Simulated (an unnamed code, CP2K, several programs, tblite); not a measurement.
Energy against volume for Mg₂SO as one 4-atom ordering (P-4m2) on the zincblende lattice, at fixed shape and fractional coordinates, computed by several methods (PBE and r2SCAN, where shown, with plane waves in the unnamed code); the cell shown is that of r2SCAN. With free coordinates or axes held, a curve is too stiff, and on another method's shape its minimum isn't the method's own volume. The symmetry is P-4m2 (No. 115, tetragonal); a = 3.675 Å, c = 4.884 Å in the conventional setting, 16.49 Å³ an atom. O has 4 Mg at 2.06 Å; Mg has 2 O at 2.06 Å and 2 S at 2.38 Å; S has 4 Mg at 2.38 Å. Note: simulated data, non-magnetic, for a generated structure that need not be the stable one. Energies count from each curve's lowest point; fits are third-order Birch-Murnaghan.

```
O Mg S
1.0
     3.67487    0.00000    0.00000
     0.00000    3.67487    0.00000
     0.00000    0.00000    4.88397
O Mg S
1 2 1
Direct
  0.00000 0.00000 0.00000
  0.00000 0.50000 0.81132
  0.50000 0.00000 0.18868
  0.50000 0.50000 0.50000
```

light PBE (260 eV and a coarse mesh), on the shape of the cell shown:
```
V (Å³/atom)  E (meV/atom)
     15.170         49.56
     15.829         12.28
     16.489          5.59
     17.149          0.00
     17.808         14.33
     18.468         30.64
```
The points scatter about the fit by more than 0.3 meV an atom, since at so low a cutoff the number of plane waves jumps with the volume, so no fit is quoted.

PBE/SZV (CP2K), on the shape of the cell shown:
```
V (Å³/atom)  E (meV/atom)
     14.510        143.14
     15.500         63.00
     16.489         18.61
     17.478          0.00
     18.468         10.57
```
The points scatter about the fit by more than 0.3 meV an atom, so no fit is quoted.

r2SCAN, on the shape of its own relaxed cell:
```csv
V (Å³/atom),E (meV/atom)
15.500,17.48
15.994,4.13
16.489,0.00
16.984,3.81
17.478,14.44
```
V₀ = 16.49 Å³ an atom and B₀ = 86 GPa.

GFN1-xTB (tblite), on the shape of the cell shown, as a cluster of 72 atoms at the zone centre:
```
V (Å³/atom)  E (meV/atom)
     14.510         72.40
     15.500         19.02
     16.489          0.00
     17.478          5.22
     18.468         27.77
```
This method gives a far smaller gap than DFT in a full basis, or none.
V₀ = 16.73 Å³ an atom and B₀ = 61 GPa.

PBE/DZVP (CP2K), on the shape of the cell shown:
```
V (Å³/atom)  E (meV/atom)
     14.510        140.62
     15.500         54.47
     16.489         10.22
     17.478          0.00
     18.468         24.93
```
The points scatter about the fit by more than 0.3 meV an atom, so no fit is quoted.

Wall times, where recorded: PBE single point in the unnamed code (6 runs, 4 atoms), 0.44 to 0.6 s each on 2 threads; r2SCAN single point in the unnamed code (5 runs, 4 atoms), 3.8 to 4.4 s each on 2 threads. They ran on Arm Neoverse V2. The hosts were shared, and the unnamed code was a development build.
